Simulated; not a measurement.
**NiCl2, rutile type: two electronic states of one cell**

An SCF can end in more than one state. Here NiCl2, rutile type, a borrowed structure type, volume estimated, is run from each state found earlier: which lies lowest, and what else changes?

Computed, not measured: unnamed code, DFT, r2SCAN, plane waves, PAW.

**1. The cell**

The structure is tetragonal, space group P4_2/mnm (No. 136). Conventional cell: a = 5.660 Å, b = 5.660 Å, c = 3.721 Å, α = 90.00°, β = 90.00°, γ = 90.00°. Ni (site symmetry mmm) is surrounded by 6 Cl at 2.43 Å. Cl (site symmetry m2m) is surrounded by 3 Ni at 2.43 Å.

Structure file:

```
Ni Cl
1.0
     5.66050    0.00000    0.00000
     0.00000    5.66050    0.00000
     0.00000    0.00000    3.72094
Ni Cl
2 4
Direct
  0.00000 0.00000 0.00000
  0.50000 0.50000 0.50000
  0.30400 0.30400 0.00000
  0.69600 0.69600 0.00000
  0.80400 0.19600 0.50000
  0.19600 0.80400 0.50000
```

The states: A, Ni1 up, Ni2 up (collinear spin); B, Ni1 up, Ni2 down (collinear spin). Each run reads its own saved solution as saved_state.

**2. Run from state A**

Input file input.yaml:

```yaml
crystal:
  lattice:
    - [5.66049598, 0.0, 0.0]
    - [0.0, 5.66049598, 0.0]
    - [0.0, 0.0, 3.72093652]
  atoms:
    - { symbol: Ni, position: [0.0, 0.0, 0.0], spin: 2.0 }
    - { symbol: Ni, position: [0.5, 0.5, 0.5], spin: 2.0 }
    - { symbol: Cl, position: [0.304, 0.304, 0.0] }
    - { symbol: Cl, position: [0.696, 0.696, 0.0] }
    - { symbol: Cl, position: [0.804, 0.196, 0.5] }
    - { symbol: Cl, position: [0.196, 0.804, 0.5] }
kpoints:
  mp_grid: { grid: [3, 3, 5], shift: [0.0, 0.0, 0.0] }
magnetization:
  spin_polarized: true
scf:
  occupations: { method: gaussian, width: 0.0405 }
  lower_state_search: "off"
  max_iter: 200
hamiltonian:
  pseudopotentials: { kind: paw }
  xc: r2scan
basis:
  ecutwfc: 500
  fft_grid_basis: typed
output:
  forces: true
  stress: true
  eigenvalues: true
  bader: true
  populations: true
  elf: true
  write_potential: true
  volumetric_format: npy
  dos:
    e_range: [-12, 8]
    de: 0.05
    projected: { site_lists: { Cl: [Cl], Ni: [Ni] } }
checkpoint:
  read: saved_state
```

**4. Run from state B**

input.yaml, as its differences from that of step 2:

```diff
@@ -7,3 +7,3 @@
     - { symbol: Ni, position: [0.0, 0.0, 0.0], spin: 2.0 }
-    - { symbol: Ni, position: [0.5, 0.5, 0.5], spin: 2.0 }
+    - { symbol: Ni, position: [0.5, 0.5, 0.5], spin: -2.0 }
     - { symbol: Cl, position: [0.304, 0.304, 0.0] }
@@ -14,2 +14,13 @@
   mp_grid: { grid: [3, 3, 5], shift: [0.0, 0.0, 0.0] }
+  band_path:
+    path:
+      - [0.0, 0.0, 0.0]
+      - [0.0, 0.5, 0.0]
+      - [0.5, 0.5, 0.0]
+      - [0.0, 0.0, 0.0]
+      - [0.0, 0.0, 0.5]
+      - [0.0, 0.5, 0.5]
+      - [0.5, 0.5, 0.5]
+      - [0.0, 0.0, 0.5]
+    npoints: 7
 magnetization:
```

(Steps that only read results are left out.)

What does the calculation give? Wanted: for each run, free energy; largest site moment; size of the net moment; gap; pressure; largest force.

The runs gave:

| state | free energy (meV/atom) | largest site moment (μB) | size of the net moment (μB/cell) | gap (eV) | pressure (GPa) | largest force (eV/Å) | SCF cycles |
| --- | --- | --- | --- | --- | --- | --- | --- |
| A | 21.5 | 1.65 | 4.00 | 1.52 | -2.3 | 0.05 | 12 |
| B | 0.0 | 1.59 | 0.00 | 1.89 | -2.9 | 0.04 | 13 |

State B lies lowest, 21.5 meV per atom under state A. Gaps that take in a band path and gaps read on the mesh alone aren't sampled alike. At the same volume their pressures differ by 0.5 GPa. Every run converged, so convergence alone does not show that a state is the lowest.

Limits of this run: gaps of Fe, Co and Ni magnets can come out low on these datasets.

Of two timed runs behind this (inputs of 6 atoms), the shorter took 41 s of wall time and the longer 53 s, on one thread (processor not recorded). The program was a development build.
